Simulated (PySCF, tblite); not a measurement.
# GaH₁₁N₂OSi, a solvent cluster: infrared bands, NMR shifts, interaction energy, core binding energies and electronic excitations, part 2 of 3

tblite 0.8.0 and PySCF 2.14.0. Atoms count from 0, parts from 1.

## 6. Interaction energy: PBE0-D3(BJ)/def2-SVPD

What the job is given:

```
{"job": {"kind": "inter", "xc": "PBE0", "basis": "def2-SVPD", "disp": "d3bj", "pairs": false}, "charge": 0, "multiplicity": 1, "parts": [{"atoms": "0-12", "charge": 0, "multiplicity": 1}, {"atoms": "13-15", "charge": 0, "multiplicity": 1}]}
N      0.623260     0.962107     1.389766
Ga     1.007886    -0.955593     0.299557
N     -0.701811    -0.965058    -0.598180
Si    -1.193433     0.265059    -1.703657
H     -0.224592     0.914975     1.953930
H      0.504483     1.731483     0.730473
H      1.394300     1.203136     2.011879
H      1.122180    -1.829078     1.596728
H      2.161601    -0.324722    -0.573339
H     -1.458680    -1.366811    -0.047597
H     -0.148720     0.425344    -2.763642
H     -2.505554    -0.060446    -2.349713
H     -1.362298     1.638179    -1.091007
O      1.052748    -2.968333    -1.181353
H      0.201963    -2.498057    -1.319166
H      1.596611    -2.687986    -1.926102
```

Method: PBE0-D3(BJ)/def2-SVPD interaction energy, counterpoise and uncorrected, gas phase.

What it wrote:

```text
part 1, own basis, geometry of the cluster
coarse grid: 46320 points
cycle   1  E = -2328.3055536013  dE = -6.368e-01  |g| = 6.601e-01  |ddm| = 4.067e+00
cycle   2  E = -2328.1861701176  dE =  1.194e-01  |g| = 9.930e-01  |ddm| = 1.871e+00
cycle   3  E = -2328.3809456636  dE = -1.948e-01  |g| = 1.274e-01  |ddm| = 1.245e+00
cycle   4  E = -2328.3843881055  dE = -3.442e-03  |g| = 3.804e-02  |ddm| = 1.717e-01
cycle   5  E = -2328.3846080236  dE = -2.199e-04  |g| = 6.306e-03  |ddm| = 4.225e-02
cycle   6  E = -2328.3846177516  dE = -9.728e-06  |g| = 1.822e-03  |ddm| = 1.186e-02
final grid: 95552 points
cycle   7  E = -2328.3845900832  dE =  1.753e-08  |g| = 2.199e-03  |ddm| = 1.379e-02
cycle   8  E = -2328.3845892943  dE =  7.889e-07  |g| = 2.940e-03  |ddm| = 4.515e-03
cycle   9  E = -2328.3845910644  dE = -1.770e-06  |g| = 1.546e-04  |ddm| = 2.437e-03
cycle  10  E = -2328.3845910699  dE = -5.533e-09  |g| = 4.405e-05  |ddm| = 2.034e-04
cycle  11  E = -2328.3845910704  dE = -4.547e-10  |g| = 9.959e-06  |ddm| = 6.639e-05
converged SCF energy = -2328.3845910704

part 2, own basis, geometry of the cluster
coarse grid: 2328 points
cycle   1  E = -76.2112662683  dE = -3.196e-02  |g| = 5.986e-01  |ddm| = 1.351e+00
cycle   2  E = -76.1089688287  dE =  1.023e-01  |g| = 9.436e-01  |ddm| = 8.669e-01
cycle   3  E = -76.2807412591  dE = -1.718e-01  |g| = 2.918e-02  |ddm| = 5.235e-01
cycle   4  E = -76.2809088066  dE = -1.675e-04  |g| = 4.407e-03  |ddm| = 1.950e-02
cycle   5  E = -76.2809121169  dE = -3.310e-06  |g| = 6.002e-04  |ddm| = 2.517e-03
final grid: 21952 points
cycle   6  E = -76.2952474512  dE = -7.553e-06  |g| = 3.573e-03  |ddm| = 1.200e-02
cycle   7  E = -76.2952446679  dE =  2.783e-06  |g| = 5.270e-03  |ddm| = 5.025e-03
cycle   8  E = -76.2952497718  dE = -5.104e-06  |g| = 7.353e-05  |ddm| = 2.930e-03
cycle   9  E = -76.2952497731  dE = -1.309e-09  |g| = 1.441e-05  |ddm| = 7.006e-05
cycle  10  E = -76.2952497731  dE = -4.844e-11  |g| = 2.288e-06  |ddm| = 1.326e-05
converged SCF energy = -76.2952497731

part 1, own basis, relaxed alone
coarse grid: 46320 points
cycle   1  E = -2328.3124741146  dE = -5.880e-01  |g| = 6.530e-01  |ddm| = 4.479e+00
cycle   2  E = -2328.2053849162  dE =  1.071e-01  |g| = 9.635e-01  |ddm| = 1.814e+00
cycle   3  E = -2328.3859141105  dE = -1.805e-01  |g| = 1.215e-01  |ddm| = 1.248e+00
cycle   4  E = -2328.3890777016  dE = -3.164e-03  |g| = 3.868e-02  |ddm| = 1.616e-01
cycle   5  E = -2328.3892909250  dE = -2.132e-04  |g| = 5.766e-03  |ddm| = 4.890e-02
cycle   6  E = -2328.3892992028  dE = -8.278e-06  |g| = 1.512e-03  |ddm| = 1.078e-02
final grid: 95552 points
cycle   7  E = -2328.3893002132  dE =  1.053e-08  |g| = 1.709e-03  |ddm| = 7.393e-03
cycle   8  E = -2328.3892997987  dE =  4.145e-07  |g| = 2.210e-03  |ddm| = 3.465e-03
cycle   9  E = -2328.3893008373  dE = -1.039e-06  |g| = 1.300e-04  |ddm| = 1.855e-03
cycle  10  E = -2328.3893008417  dE = -4.366e-09  |g| = 8.145e-06  |ddm| = 2.010e-04
cycle  11  E = -2328.3893008417  dE = -3.638e-12  |g| = 7.020e-06  |ddm| = 2.000e-05
converged SCF energy = -2328.3893008417

part 2, own basis, relaxed alone
coarse grid: 2328 points
cycle   1  E = -76.2115549091  dE = -1.910e-02  |g| = 5.998e-01  |ddm| = 1.364e+00
cycle   2  E = -76.1129026738  dE =  9.865e-02  |g| = 9.353e-01  |ddm| = 8.647e-01
cycle   3  E = -76.2808847278  dE = -1.680e-01  |g| = 2.876e-02  |ddm| = 5.203e-01
cycle   4  E = -76.2810470748  dE = -1.623e-04  |g| = 4.318e-03  |ddm| = 1.924e-02
cycle   5  E = -76.2810502514  dE = -3.177e-06  |g| = 5.854e-04  |ddm| = 2.478e-03
final grid: 21952 points
cycle   6  E = -76.2955846516  dE = -7.522e-06  |g| = 3.616e-03  |ddm| = 1.255e-02
cycle   7  E = -76.2955819010  dE =  2.751e-06  |g| = 5.293e-03  |ddm| = 5.099e-03
cycle   8  E = -76.2955870272  dE = -5.126e-06  |g| = 5.955e-05  |ddm| = 2.944e-03
cycle   9  E = -76.2955870282  dE = -1.005e-09  |g| = 4.263e-06  |ddm| = 6.152e-05
cycle  10  E = -76.2955870282  dE = -9.223e-12  |g| = 6.135e-07  |ddm| = 5.985e-06
converged SCF energy = -76.2955870282

cluster
final grid: 117504 points
cycle   1  E = -2404.6905305918  dE = -2.131e-02  |g| = 8.572e-02  |ddm| = 1.999e+00
cycle   2  E = -2404.6896820350  dE =  8.486e-04  |g| = 1.167e-01  |ddm| = 2.274e-01
cycle   3  E = -2404.6921698748  dE = -2.488e-03  |g| = 1.118e-02  |ddm| = 1.007e-01
cycle   4  E = -2404.6921955970  dE = -2.572e-05  |g| = 4.263e-03  |ddm| = 1.745e-02
cycle   5  E = -2404.6921987933  dE = -3.196e-06  |g| = 2.542e-03  |ddm| = 8.404e-03
cycle   6  E = -2404.6922003363  dE = -1.543e-06  |g| = 2.673e-04  |ddm| = 3.268e-03
cycle   7  E = -2404.6922003521  dE = -1.586e-08  |g| = 8.287e-05  |ddm| = 4.578e-04
cycle   8  E = -2404.6922003532  dE = -1.087e-09  |g| = 2.822e-05  |ddm| = 1.194e-04
cycle   9  E = -2404.6922003534  dE = -1.605e-10  |g| = 3.946e-06  |ddm| = 4.796e-05
converged SCF energy = -2404.6922003534

part 1 in the basis of the cluster
final grid: 117504 points
cycle   1  E = -2328.3857090809  dE = -1.125e-03  |g| = 2.221e-03  |ddm| = 1.687e+00
cycle   2  E = -2328.3857112695  dE = -2.189e-06  |g| = 7.609e-04  |ddm| = 8.050e-02
cycle   3  E = -2328.3857113203  dE = -5.081e-08  |g| = 7.407e-04  |ddm| = 5.517e-03
cycle   4  E = -2328.3857113908  dE = -7.051e-08  |g| = 8.936e-05  |ddm| = 9.904e-04
cycle   5  E = -2328.3857113926  dE = -1.746e-09  |g| = 1.049e-05  |ddm| = 1.708e-04
cycle   6  E = -2328.3857113926  dE = -2.001e-11  |g| = 7.404e-06  |ddm| = 3.390e-05
converged SCF energy = -2328.3857113926

part 2 in the basis of the cluster
final grid: 117504 points
cycle   1  E = -76.2960658365  dE = -8.146e-04  |g| = 1.941e-03  |ddm| = 7.465e-01
cycle   2  E = -76.2960674511  dE = -1.615e-06  |g| = 3.462e-04  |ddm| = 3.373e-02
cycle   3  E = -76.2960674452  dE =  5.969e-09  |g| = 4.273e-04  |ddm| = 1.818e-03
cycle   4  E = -76.2960674779  dE = -3.271e-08  |g| = 4.811e-05  |ddm| = 3.648e-04
cycle   5  E = -76.2960674783  dE = -4.368e-10  |g| = 1.935e-06  |ddm| = 5.600e-05
converged SCF energy = -76.2960674783

Interaction energy (kcal/mol)
  counterpoise       -8.068
  uncorrected        -9.287
  dispersion part    -1.528
  deformation         3.055
  binding            -5.013

Decomposition of the uncorrected value (kcal/mol)
  electrostatic     -28.036
  Pauli              34.695
  orbital           -14.417
  dispersion         -1.528

Charge of each part in the cluster: -0.018 0.018
```

Wall time 2.4 min (1 thread of Intel Xeon at 2.70GHz, shared host); peak memory 0.7 GiB.

Contacts at this geometry (a selection, picked against the atoms' radii; other short pairs can be missing):

```tsv
atoms	distance (Å)	kind (by distance and angle)	angle (°)
H14···N2	1.92	hydrogen bond	138
Ga1···O13	2.50	inside the van der Waals sum	–
Ga1···H14	2.38	inside the van der Waals sum	–
```

The decomposition goes in steps from the parts' own densities: electrostatics between them unchanged, then the rise on making their orbitals orthogonal (called Pauli here; it holds the exchange-correlation between the parts too, so it can be small or negative at long range), then orbital relaxation, then the dispersion term. Charges of the parts share the cluster's density out in proportion to the parts' own densities.

The SCF energies in the log hold no dispersion term; the tabulated energies do.

The parts:

```tsv
part	SMILES	deformation (kcal/mol)	HOMO alone (eV)	charge in the cluster (e)
1	[NH3+][GaH2-][NH][SiH3]	2.84	-6.65	-0.018
2	O	0.21	-9.13	0.018
```

0.19 electrons are displaced on forming the cluster; the change lies nearest to O13 22 %; H14 15 %; N2 14 %; Ga1 11 %.

## 7. Core holes by ΔSCF: SCAN, X2C

The job, as its differences from that of step 6:

```diff
@@ -1,2 +1,2 @@
-{"job": {"kind": "inter", "xc": "PBE0", "basis": "def2-SVPD", "disp": "d3bj", "pairs": false}, "charge": 0, "multiplicity": 1, "parts": [{"atoms": "0-12", "charge": 0, "multiplicity": 1}, {"atoms": "13-15", "charge": 0, "multiplicity": 1}]}
+{"job": {"kind": "xps", "holes": 3}, "charge": 0, "multiplicity": 1, "parts": [{"atoms": "0-12", "charge": 0, "multiplicity": 1}, {"atoms": "13-15", "charge": 0, "multiplicity": 1}]}
 N      0.623260     0.962107     1.389766
```

Method: delta-SCF UKS SCAN, pcX-2 on the ionised atom, pcseg-1 elsewhere, spin-free X2C.

What it wrote:

```text
ground state, core basis on atom 2 (N), 173 functions
  cycle   1  E = -2420.99453110  |g| = 8.52e-01
  cycle   2  E = -2420.65389262  |g| = 1.51e+00
  cycle   3  E = -2421.13740014  |g| = 1.65e-01
  cycle   4  E = -2421.14246109  |g| = 8.92e-02
  cycle   5  E = -2421.14406229  |g| = 2.24e-02
  cycle   6  E = -2421.14413195  |g| = 1.01e-02
  cycle   7  E = -2421.14415285  |g| = 3.73e-03
  cycle   8  E = -2421.14415820  |g| = 6.61e-04
  cycle   9  E = -2421.14415399  |g| = 1.12e-04
  E(ground) = -2421.44024944 Eh
hole in N 1s of atom 2
  cycle   1  E = -2405.59746879  |g| = 1.87e+00
  cycle   2  E = -2404.82680615  |g| = 2.15e+00
  cycle   3  E = -2406.26728941  |g| = 4.06e-01
  cycle   4  E = -2406.31595531  |g| = 1.64e-01
  cycle   5  E = -2406.32448602  |g| = 7.56e-02
  cycle   6  E = -2406.32656085  |g| = 1.09e-02
  cycle   7  E = -2406.32661680  |g| = 4.42e-03
  cycle   8  E = -2406.32662787  |g| = 1.93e-03
  cycle   9  E = -2406.32662849  |g| = 7.94e-04
  cycle  10  E = -2406.32662931  |g| = 1.70e-04
  E(ion) = -2406.62178797 Eh   <S^2> = 0.7668   hole on atom = 1.000   binding energy = 403.231 eV
ground state, core basis on atom 3 (Si), 184 functions
  cycle   1  E = -2421.22693171  |g| = 2.88e-01
  cycle   2  E = -2421.22702366  |g| = 4.00e-02
  cycle   3  E = -2421.22704943  |g| = 2.71e-02
  cycle   4  E = -2421.22713834  |g| = 6.55e-03
  cycle   5  E = -2421.22714807  |g| = 1.63e-03
  cycle   6  E = -2421.22714878  |g| = 1.58e-04
  E(ground) = -2421.48407336 Eh
hole in Si 2p of atom 3
  cycle   1  E = -2416.97018341  |g| = 1.23e+00
  cycle   2  E = -2416.80485107  |g| = 1.11e+00
  cycle   3  E = -2417.24364602  |g| = 2.89e-01
  cycle   4  E = -2417.28098142  |g| = 1.56e-01
  cycle   5  E = -2417.29077733  |g| = 5.98e-02
  cycle   6  E = -2417.29262292  |g| = 1.40e-02
  cycle   7  E = -2417.29268759  |g| = 6.93e-03
  cycle   8  E = -2417.29270412  |g| = 1.31e-03
  cycle   9  E = -2417.29270487  |g| = 3.29e-04
  E(ion) = -2417.56115562 Eh   <S^2> = 0.7519   hole on atom = 1.003   binding energy = 106.748 eV
  2p3/2 = 106.534 eV   2p1/2 = 107.158 eV
ground state, core basis on atom 13 (O), 173 functions
  cycle   1  E = -2421.15749061  |g| = 9.63e-02
  cycle   2  E = -2421.15731071  |g| = 4.75e-02
  cycle   3  E = -2421.15726848  |g| = 5.19e-02
  cycle   4  E = -2421.15772450  |g| = 5.89e-03
  cycle   5  E = -2421.15772835  |g| = 1.70e-03
  cycle   6  E = -2421.15773021  |g| = 2.91e-04
  E(ground) = -2421.45397173 Eh
hole in O 1s of atom 13
  cycle   1  E = -2400.56320993  |g| = 2.21e+00
  cycle   2  E = -2398.36979314  |g| = 2.63e+00
  cycle   3  E = -2401.09431701  |g| = 7.10e-01
  cycle   4  E = -2401.20821669  |g| = 5.63e-01
  cycle   5  E = -2401.35413399  |g| = 1.73e-01
  cycle   6  E = -2401.36830831  |g| = 3.65e-02
  cycle   7  E = -2401.36885550  |g| = 1.80e-02
  cycle   8  E = -2401.36899696  |g| = 4.66e-03
  cycle   9  E = -2401.36900827  |g| = 1.09e-03
  cycle  10  E = -2401.36900719  |g| = 4.16e-04
  E(ion) = -2401.66744510 Eh   <S^2> = 0.7621   hole on atom = 1.000   binding energy = 538.419 eV

== part 1 alone, relaxed ==
ground state, core basis on atom 2 (N), 149 functions
  cycle   1  E = -2344.61059102  |g| = 6.45e-01
  cycle   2  E = -2344.31458380  |g| = 1.28e+00
  cycle   3  E = -2344.69791175  |g| = 1.68e-01
  cycle   4  E = -2344.70403051  |g| = 6.71e-02
  cycle   5  E = -2344.70491983  |g| = 1.82e-02
  cycle   6  E = -2344.70497657  |g| = 5.72e-03
  cycle   7  E = -2344.70498766  |g| = 1.29e-03
  cycle   8  E = -2344.70499018  |g| = 2.00e-04
  E(ground) = -2344.99733319 Eh
hole in N 1s of atom 2
  cycle   1  E = -2329.16702868  |g| = 1.87e+00
  cycle   2  E = -2328.44083525  |g| = 2.12e+00
  cycle   3  E = -2329.84402640  |g| = 3.81e-01
  cycle   4  E = -2329.89205361  |g| = 8.33e-02
  cycle   5  E = -2329.89479697  |g| = 3.22e-02
  cycle   6  E = -2329.89523316  |g| = 1.18e-02
  cycle   7  E = -2329.89529722  |g| = 2.86e-03
  cycle   8  E = -2329.89530340  |g| = 9.55e-04
  cycle   9  E = -2329.89530428  |g| = 2.40e-04
  E(ion) = -2330.18656122 Eh   <S^2> = 0.7666   hole on atom = 1.000   binding energy = 403.022 eV
ground state, core basis on atom 3 (Si), 160 functions
  cycle   1  E = -2344.78664867  |g| = 2.88e-01
  cycle   2  E = -2344.78674475  |g| = 4.18e-02
  cycle   3  E = -2344.78678078  |g| = 2.87e-02
  cycle   4  E = -2344.78688583  |g| = 4.39e-03
  cycle   5  E = -2344.78689384  |g| = 1.55e-03
  cycle   6  E = -2344.78689432  |g| = 1.61e-04
  E(ground) = -2345.04016777 Eh
hole in Si 2p of atom 3
  cycle   1  E = -2340.53818825  |g| = 1.23e+00
  cycle   2  E = -2340.42211266  |g| = 1.08e+00
  cycle   3  E = -2340.81862856  |g| = 2.71e-01
  cycle   4  E = -2340.84891999  |g| = 1.57e-01
  cycle   5  E = -2340.85955833  |g| = 5.31e-02
  cycle   6  E = -2340.86108417  |g| = 5.93e-03
  cycle   7  E = -2340.86109764  |g| = 3.36e-03
  cycle   8  E = -2340.86110211  |g| = 1.27e-03
  cycle   9  E = -2340.86110267  |g| = 2.14e-04
  E(ion) = -2341.12587960 Eh   <S^2> = 0.7520   hole on atom = 1.003   binding energy = 106.513 eV
  2p3/2 = 106.321 eV   2p1/2 = 106.945 eV

== part 2 alone, relaxed ==
ground state, core basis on atom 0 (O), 55 functions
  cycle   1  E = -76.38059117  |g| = 7.61e-01
  cycle   2  E = -76.18573037  |g| = 1.30e+00
  cycle   3  E = -76.47918088  |g| = 5.08e-02
  cycle   4  E = -76.47947173  |g| = 1.12e-02
  cycle   5  E = -76.47948634  |g| = 2.42e-03
  cycle   6  E = -76.47948667  |g| = 4.43e-05
  E(ground) = -76.47791426 Eh
hole in O 1s of atom 0
  cycle   1  E = -55.87744005  |g| = 2.20e+00
  cycle   2  E = -55.71293157  |g| = 2.00e+00
  cycle   3  E = -56.62479096  |g| = 2.84e-01
  cycle   4  E = -56.64115166  |g| = 1.92e-02
  cycle   5  E = -56.64123896  |g| = 7.28e-03
  cycle   6  E = -56.64125734  |g| = 1.51e-03
  cycle   7  E = -56.64125887  |g| = 3.34e-04
  E(ion) = -56.64128957 Eh   <S^2> = 0.7612   hole on atom = 1.000   binding energy = 539.782 eV
```

It took 2.5 min on 1 thread of Intel Xeon at 2.70GHz, shared host; peak memory 0.65 GiB.

Binding energies by hole, beside the orbital energy of the ground state; the difference holds orbital relaxation and, for a density functional, its self-interaction error:

```tsv
hole	stands for	environment	ΔSCF (eV; 2p as the shell's mean)	−ε (eV)	⟨S²⟩
N1s on N2	N2	nitrogen bonded to Ga, Si, H	403.23	384.9	0.767
Si2p on Si3	Si3	silicon bonded to N, 3 H	106.74	95.9	0.752
O1s on O13	O13	oxygen bonded to 2 H	538.42	516.4	0.762
```

With the spin-orbit splitting: Si3 2p3/2 106.53, 2p1/2 107.16 eV. The table gives each 2p level as the mean over the whole 2p shell (two parts 2p3/2, one part 2p1/2), which differs a little from the single hole in the log.

Against the parts alone, each relaxed by itself:

```tsv
hole	alone (eV)	in the cluster	change (eV)
N1s on N2	403.02	403.23	+0.21
Si2p on Si3	106.53	106.74	+0.21
O1s on O13	539.78	538.42	-1.36
```

## 8. Excited states and response: PBE0/def2-SVP

The job, as its differences from that of step 7:

```diff
@@ -1,2 +1,2 @@
-{"job": {"kind": "xps", "holes": 3}, "charge": 0, "multiplicity": 1, "parts": [{"atoms": "0-12", "charge": 0, "multiplicity": 1}, {"atoms": "13-15", "charge": 0, "multiplicity": 1}]}
+{"job": {"kind": "uv", "xc": "PBE0", "basis": "def2-SVP", "nstates": 6, "ntriplets": 2, "ip": false}, "charge": 0, "multiplicity": 1, "parts": [{"atoms": "0-12", "charge": 0, "multiplicity": 1}, {"atoms": "13-15", "charge": 0, "multiplicity": 1}]}
 N      0.623260     0.962107     1.389766
```

Level: TDDFT PBE0/def2-SVP, vertical, gas phase, core orbitals frozen in the response.

What it wrote:

```text
coarse grid: 56440 points
cycle   1  E = -2404.5359877630  dE = -5.649e-01  |g| = 8.512e-01  |ddm| = 3.538e+00
cycle   2  E = -2404.4020522713  dE =  1.339e-01  |g| = 1.185e+00  |ddm| = 1.728e+00
cycle   3  E = -2404.6661669372  dE = -2.641e-01  |g| = 9.101e-02  |ddm| = 1.138e+00
cycle   4  E = -2404.6677030249  dE = -1.536e-03  |g| = 4.578e-02  |ddm| = 1.109e-01
cycle   5  E = -2404.6680776728  dE = -3.746e-04  |g| = 1.038e-02  |ddm| = 4.217e-02
cycle   6  E = -2404.6680979715  dE = -2.030e-05  |g| = 3.959e-03  |ddm| = 1.084e-02
cycle   7  E = -2404.6681006103  dE = -2.639e-06  |g| = 5.713e-04  |ddm| = 3.270e-03
final grid: 117504 points
cycle   8  E = -2404.6681401210  dE = -7.709e-08  |g| = 7.350e-04  |ddm| = 2.146e-03
cycle   9  E = -2404.6681399909  dE =  1.301e-07  |g| = 1.107e-03  |ddm| = 1.452e-03
cycle  10  E = -2404.6681402263  dE = -2.354e-07  |g| = 7.528e-05  |ddm| = 8.777e-04
cycle  11  E = -2404.6681402276  dE = -1.256e-09  |g| = 2.153e-05  |ddm| = 8.544e-05
cycle  12  E = -2404.6681402276  dE = -8.322e-11  |g| = 3.119e-06  |ddm| = 1.978e-05
converged SCF energy = -2404.6681402276

Static polarisability (au): isotropic 73.565, principal 66.042 73.384 81.269

Singlet excitations
state   eV       nm        f      main configurations
  1   6.1929    200.2   0.01488   H->L 0.81, H->L+1 0.18
  2   6.6290    187.0   0.01501   H->L+1 0.80, H->L 0.17
  3   7.1225    174.1   0.00170   H-1->L 0.98
  4   7.5331    164.6   0.08484   H-2->L 0.74, H->L+2 0.11, H-1->L+1 0.10
  5   7.5520    164.2   0.02537   H->L+2 0.64, H-2->L 0.19, H-1->L+1 0.09
  6   7.5569    164.1   0.01579   H-1->L+1 0.77, H->L+2 0.16

Triplet excitations (Tamm-Dancoff, eV): 5.8553 6.4141

== part 1 alone, relaxed ==
coarse grid: 46320 points
cycle   1  E = -2328.3000772604  dE = -5.801e-01  |g| = 6.369e-01  |ddm| = 3.254e+00
cycle   2  E = -2328.2019622111  dE =  9.812e-02  |g| = 9.245e-01  |ddm| = 1.256e+00
cycle   3  E = -2328.3717668726  dE = -1.698e-01  |g| = 1.132e-01  |ddm| = 8.728e-01
cycle   4  E = -2328.3745629672  dE = -2.796e-03  |g| = 3.791e-02  |ddm| = 1.186e-01
cycle   5  E = -2328.3747734241  dE = -2.105e-04  |g| = 5.570e-03  |ddm| = 2.894e-02
cycle   6  E = -2328.3747808856  dE = -7.461e-06  |g| = 1.362e-03  |ddm| = 6.842e-03
final grid: 95552 points
cycle   7  E = -2328.3747851248  dE =  6.352e-08  |g| = 1.547e-03  |ddm| = 2.387e-03
cycle   8  E = -2328.3747847928  dE =  3.320e-07  |g| = 1.990e-03  |ddm| = 2.641e-03
cycle   9  E = -2328.3747856246  dE = -8.318e-07  |g| = 9.760e-05  |ddm| = 1.522e-03
cycle  10  E = -2328.3747856270  dE = -2.357e-09  |g| = 8.873e-06  |ddm| = 1.061e-04
cycle  11  E = -2328.3747856270  dE = -8.185e-12  |g| = 3.783e-06  |ddm| = 9.173e-06
converged SCF energy = -2328.3747856270

Static polarisability (au): isotropic 67.216, principal 60.372 61.750 79.525

Singlet excitations
state   eV       nm        f      main configurations
  1   5.7977    213.9   0.03989   H->L 0.88, H->L+1 0.10
  2   6.2020    199.9   0.03378   H->L+1 0.88, H->L 0.10
  3   6.9393    178.7   0.00518   H-1->L 0.95
  4   7.1622    173.1   0.03762   H->L+2 0.66, H->L+3 0.25
  5   7.3276    169.2   0.01488   H->L+3 0.64, H->L+2 0.29
  6   7.6059    163.0   0.01151   H-1->L+1 0.85, H-2->L 0.09

Triplet excitations (Tamm-Dancoff, eV): 5.5365 5.7163

== part 2 alone, relaxed ==
coarse grid: 2328 points
cycle   1  E = -76.1835874113  dE = -5.139e-03  |g| = 6.495e-01  |ddm| = 1.381e+00
cycle   2  E = -76.1343500961  dE =  4.924e-02  |g| = 8.335e-01  |ddm| = 9.412e-01
cycle   3  E = -76.2616558892  dE = -1.273e-01  |g| = 2.259e-02  |ddm| = 5.519e-01
cycle   4  E = -76.2617454675  dE = -8.958e-05  |g| = 2.761e-03  |ddm| = 1.211e-02
cycle   5  E = -76.2617467759  dE = -1.308e-06  |g| = 3.420e-04  |ddm| = 1.725e-03
final grid: 21952 points
cycle   6  E = -76.2763439200  dE = -7.828e-06  |g| = 2.552e-03  |ddm| = 8.162e-03
cycle   7  E = -76.2763432132  dE =  7.068e-07  |g| = 3.245e-03  |ddm| = 3.649e-03
cycle   8  E = -76.2763450828  dE = -1.870e-06  |g| = 3.670e-05  |ddm| = 1.983e-03
cycle   9  E = -76.2763450832  dE = -3.655e-10  |g| = 3.984e-06  |ddm| = 4.260e-05
converged SCF energy = -76.2763450832

Static polarisability (au): isotropic 5.196, principal 3.126 5.375 7.085

Singlet excitations
state   eV       nm        f      main configurations
  1   7.9198    156.5   0.01946   H->L 1.00
  2   9.8469    125.9   0.00000   H->L+1 1.00
  3  10.3049    120.3   0.08570   H-1->L 0.99
  4  12.3260    100.6   0.06595   H-1->L+1 0.99
  5  14.1438     87.7   0.27565   H-2->L 0.99
  6  17.1641     72.2   0.12808   H-2->L+1 0.97

Triplet excitations (Tamm-Dancoff, eV): 7.2579 9.3306
```

Wall time 56 s (1 thread of Intel Xeon at 2.70GHz, shared host); peak memory 0.8 GiB.

Frontier orbitals and where they lie:

```tsv
orbital	eV	atoms
HOMO−3	-8.45	N2 28 %, O13 25 %, H11 13 %
HOMO−2	-8.02	O13 29 %, Ga1 22 %, H7 16 %
HOMO−1	-7.65	Ga1 38 %, H8 29 %, H7 25 %
HOMO	-6.87	N2 64 %, H12 10 %, Si3 7 %
LUMO	0.56	H5 18 %, H4 18 %, H6 16 %
LUMO+1	1.06	Si3 30 %, Ga1 29 %, N2 9 %
LUMO+2	2.03	Si3 32 %, Ga1 14 %, H11 11 %
```

With each of the 6 states as a Gaussian band of 0.4 eV half-width at 1/e, the curve within the window shown has maxima at 193 nm (ε 900), 165 nm (ε 5,100) L/(mol cm). Beyond the last state computed it falls off for lack of states. The curve at chosen wavelengths:

```tsv
nm	ε (L/mol/cm)
158	2725
161	4261
163	4936
166	5015
168	4481
171	3227
173	2383
176	1428
178	1050
181	800
183	769
186	809
188	850
191	894
193	904
196	886
198	852
201	769
203	695
206	566
208	476
211	347
213	271
216	177
218	128
221	76
```

Further results of this job:

```tsv
property	computed
dipole moment (D)	4.19
polarisability (Å³)	10.90
HOMO–LUMO gap (eV)	7.43
−ε(HOMO) (eV)	6.87
```

What binding changes (parts relaxed alone, same level, their own basis):

```tsv
part	S1 alone (eV)	f	α alone (Å³)
1	5.80	0.040	9.96
2	7.92	0.019	0.77
```

(Continued in part 3 of 3.)
